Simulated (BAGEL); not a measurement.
# C2H4NOSi (SMILES C[SiH]N=C=O): ROHF/def2-SVP (density fitting with qzvpp-jkfit)

What is the vertical doublet–quartet gap of C2H4NOSi at ROHF/def2-SVP (density fitting with qzvpp-jkfit)? 

Program for the calculation: BAGEL 1.2.2.

2 further runs of the same task are left out: 2 set aside as unsound or not needed.

### 1 Starting point

C2H4NOSi: 9 atoms, total charge 0, spin state doublet. As SMILES, `C[SiH]N=C=O`. Geometry: relaxed at PBE0-D4/def2-TZVP. This is one conformer, not always the lowest.

Bond lengths: C1–Si2 1.865 Å, Si2–N3 1.715 Å, N3–C4 1.195 Å, C4–O5 1.166 Å, C1–H6 1.094 Å, C1–H7 1.091 Å, C1–H8 1.092 Å, Si2–H9 1.490 Å. Some angles: C1–Si2–N3 109.4°, Si2–N3–C4 161.1°, N3–C4–O5 178.3°, C1–Si2–H9 111.9°, N3–Si2–H9 107.3°, Si2–C1–H6 110.2°, Si2–C1–H7 111.1°, Si2–C1–H8 110.1°, H6–C1–H7 108.5°, H6–C1–H8 108.5°.

### 2 A single-point energy at ROHF/def2-SVP (density fitting with qzvpp-jkfit)

calc.json reads:

```json
{ "bagel" : [

{
  "title" : "molecule",
  "basis" : "svp",
  "df_basis" : "qzvpp-jkfit",
  "angstrom" : true,
  "geometry" : [
    { "atom" : "C", "xyz" : [   -0.230800,    0.936500,    1.233300 ] },
    { "atom" : "Si", "xyz" : [   -0.019100,    0.717300,   -0.606900 ] },
    { "atom" : "N", "xyz" : [    0.147000,   -0.951200,   -0.966600 ] },
    { "atom" : "C", "xyz" : [   -0.027700,   -2.022300,   -1.465700 ] },
    { "atom" : "O", "xyz" : [   -0.174100,   -3.081100,   -1.930900 ] },
    { "atom" : "H", "xyz" : [    0.625000,    0.510600,    1.765400 ] },
    { "atom" : "H", "xyz" : [   -1.138100,    0.442600,    1.585600 ] },
    { "atom" : "H", "xyz" : [   -0.298200,    1.998600,    1.479400 ] },
    { "atom" : "H", "xyz" : [    1.204500,    1.402700,   -1.110500 ] }
  ]
},
{ "title" : "rohf", "nopen" : 1 },
{ "title" : "print", "file" : "orbitals.molden", "orbitals" : true }

]}
```

The run is started by

```console
$ BAGEL_NUM_THREADS=1 BAGEL calc.json > calc.out
```

The log of the run:

```text
* using 1 threads per process

  ===============================================================
  ===============================================================

  *** Geometry ***

  { "atom" : "C", "xyz" : [     -0.436149,      1.769729,      2.330599 ] },
  { "atom" : "Si", "xyz" : [     -0.036094,      1.355501,     -1.146875 ] },
  { "atom" : "N", "xyz" : [      0.277790,     -1.797507,     -1.826609 ] },
  { "atom" : "C", "xyz" : [     -0.052345,     -3.821593,     -2.769772 ] },
  { "atom" : "O", "xyz" : [     -0.329001,     -5.822435,     -3.648872 ] },
  { "atom" : "H", "xyz" : [      1.181079,      0.964894,      3.336123 ] },
  { "atom" : "H", "xyz" : [     -2.150697,      0.836393,      2.996350 ] },
  { "atom" : "H", "xyz" : [     -0.563516,      3.776807,      2.795661 ] },
  { "atom" : "H", "xyz" : [      2.276175,      2.650719,     -2.098541 ] },

  Number of auxiliary basis functions:      504

  Since a DF basis is specified, we compute 2- and 3-index integrals:
    o Being stored without compression. Storage requirement is 0.036 GB

  Number of basis functions:       94
  Number of electrons      :       45

    * METHOD: MOLECULE                             0.22

  *** Open-shell HF ***

  === Nuclear Repulsion ===
   190.7774305432

      * DIIS with orbital gradients will be used.

  === ROHF iteration (svp) ===
      0       -495.85919203          0.03258894           0.13
      1       -496.01443756          0.02016062           0.13
      2       -496.05070674          0.01324186           0.13
      3       -496.07626072          0.00154867           0.13
      4       -496.07691442          0.00075339           0.13
      5       -496.07711961          0.00022470           0.14
      6       -496.07717440          0.00007620           0.13
      7       -496.07718549          0.00003077           0.13
      8       -496.07718955          0.00000791           0.13
      9       -496.07719347          0.00000414           0.13
     10       -496.07719366          0.00000240           0.13
     11       -496.07719373          0.00000123           0.13
     12       -496.07719374          0.00000049           0.13
     13       -496.07719374          0.00000021           0.13
     14       -496.07719374          0.00000009           0.13
     15       -496.07719374          0.00000003           0.13
     16       -496.07719373          0.00000002           0.13
     17       -496.07719373          0.00000001           0.13
    * SCF iteration converged.

    * S^2 (ROHF) is 0.7500

    * Permanent dipole moment:
           (    0.104991,    -0.918484,    -0.531758) a.u.

    * METHOD: ROHF                                 2.53

    * METHOD: PRINT                                0.01

  ===============================================================
```

Run time: 2.9 s. Hardware: 1 thread of Arm Neoverse V2, shared host; peak memory 0.14 GiB.

### 3 The quartet

job.json reads:

```json
{ "bagel" : [

{
  "title" : "molecule",
  "basis" : "svp",
  "df_basis" : "qzvpp-jkfit",
  "angstrom" : "true",
  "geometry" : [
    { "atom" : "C", "xyz" : [   -0.230800,    0.936500,    1.233300 ] },
    { "atom" : "Si", "xyz" : [   -0.019100,    0.717300,   -0.606900 ] },
    { "atom" : "N", "xyz" : [    0.147000,   -0.951200,   -0.966600 ] },
    { "atom" : "C", "xyz" : [   -0.027700,   -2.022300,   -1.465700 ] },
    { "atom" : "O", "xyz" : [   -0.174100,   -3.081100,   -1.930900 ] },
    { "atom" : "H", "xyz" : [    0.625000,    0.510600,    1.765400 ] },
    { "atom" : "H", "xyz" : [   -1.138100,    0.442600,    1.585600 ] },
    { "atom" : "H", "xyz" : [   -0.298200,    1.998600,    1.479400 ] },
    { "atom" : "H", "xyz" : [    1.204500,    1.402700,   -1.110500 ] }
  ]
},
{ "title" : "rohf", "nopen" : 3 },
{ "title" : "print", "file" : "orbitals.molden", "orbitals" : "true" }

]}
```

The run is started by

```console
$ BAGEL_NUM_THREADS=1 BAGEL job.json > job.out
```

The log of the run:

```text
* using 1 threads per process

  ===============================================================
  ===============================================================

  *** Geometry ***

  { "atom" : "C", "xyz" : [     -0.436149,      1.769729,      2.330599 ] },
  { "atom" : "Si", "xyz" : [     -0.036094,      1.355501,     -1.146875 ] },
  { "atom" : "N", "xyz" : [      0.277790,     -1.797507,     -1.826609 ] },
  { "atom" : "C", "xyz" : [     -0.052345,     -3.821593,     -2.769772 ] },
  { "atom" : "O", "xyz" : [     -0.329001,     -5.822435,     -3.648872 ] },
  { "atom" : "H", "xyz" : [      1.181079,      0.964894,      3.336123 ] },
  { "atom" : "H", "xyz" : [     -2.150697,      0.836393,      2.996350 ] },
  { "atom" : "H", "xyz" : [     -0.563516,      3.776807,      2.795661 ] },
  { "atom" : "H", "xyz" : [      2.276175,      2.650719,     -2.098541 ] },

  Number of auxiliary basis functions:      504

  Since a DF basis is specified, we compute 2- and 3-index integrals:
    o Being stored without compression. Storage requirement is 0.036 GB

  Number of basis functions:       94
  Number of electrons      :       45

    * METHOD: MOLECULE                             0.22

  *** Open-shell HF ***

  === Nuclear Repulsion ===
   190.7774305432

      * DIIS with orbital gradients will be used.

  === ROHF iteration (svp) ===
      0       -495.46532622          0.03099989           0.15
      1       -495.57345977          0.02965436           0.14
      2       -495.62434298          0.02456117           0.15
      3       -495.76311925          0.00410451           0.15
      4       -495.77973194          0.00327155           0.15
      5       -495.79732522          0.00279731           0.15
      6       -495.81841923          0.00192868           0.14
      7       -495.82008120          0.00134537           0.15
      8       -495.82224273          0.00061033           0.16
      9       -495.82309827          0.00042911           0.14
     10       -495.82358836          0.00037208           0.15
     11       -495.82376800          0.00026985           0.15
     12       -495.82407225          0.00022697           0.17
     13       -495.82439393          0.00012542           0.15
     14       -495.82452210          0.00011117           0.14
     15       -495.82457370          0.00008218           0.14
     16       -495.82458335          0.00007547           0.14
     17       -495.82459464          0.00006571           0.14
     18       -495.82462132          0.00004923           0.15
     19       -495.82463859          0.00004090           0.14
     20       -495.82465954          0.00003756           0.14
     21       -495.82466975          0.00003641           0.15
     22       -495.82468127          0.00003521           0.14
     23       -495.82469619          0.00003411           0.14
     24       -495.82471394          0.00003280           0.14
     25       -495.82472982          0.00003207           0.13
     26       -495.82474686          0.00002961           0.13
[... 28 lines of this table left out ...]
     55       -495.82482237          0.00000019           0.13
     56       -495.82482238          0.00000018           0.13
     57       -495.82482237          0.00000017           0.13
     58       -495.82482238          0.00000014           0.13
     59       -495.82482238          0.00000011           0.13
     60       -495.82482238          0.00000009           0.13
     61       -495.82482239          0.00000008           0.13
     62       -495.82482239          0.00000007           0.13
     63       -495.82482239          0.00000005           0.14
     64       -495.82482240          0.00000004           0.13
     65       -495.82482240          0.00000002           0.13
     66       -495.82482239          0.00000001           0.13
     67       -495.82482239          0.00000001           0.13
    * SCF iteration converged.

    * S^2 (ROHF) is 3.7500

    * Permanent dipole moment:
           (    0.075073,    -1.078793,    -0.655094) a.u.

    * METHOD: ROHF                                 9.66

    * METHOD: PRINT                                0.01

  ===============================================================
```

Wall time 10 s (1 thread of Arm Neoverse V2, shared host); peak memory 0.14 GiB.

### 4 Summary of results

At ROHF/def2-SVP (density fitting with qzvpp-jkfit):

| quantity | value |
| --- | --- |
| doublet: total energy | -496.07719 Eh |
| doublet: dipole moment | 2.71 D |
| doublet: ⟨S²⟩ | 0.750 |
| quartet: total energy | -495.82482 Eh |
| quartet: dipole moment | 3.21 D |
| quartet: ⟨S²⟩ | 3.750 |
| vertical energy of the quartet above the doublet | 6.867 eV |

In words: At this shape the quartet lies 6.87 eV (663 kJ/mol) above the doublet.
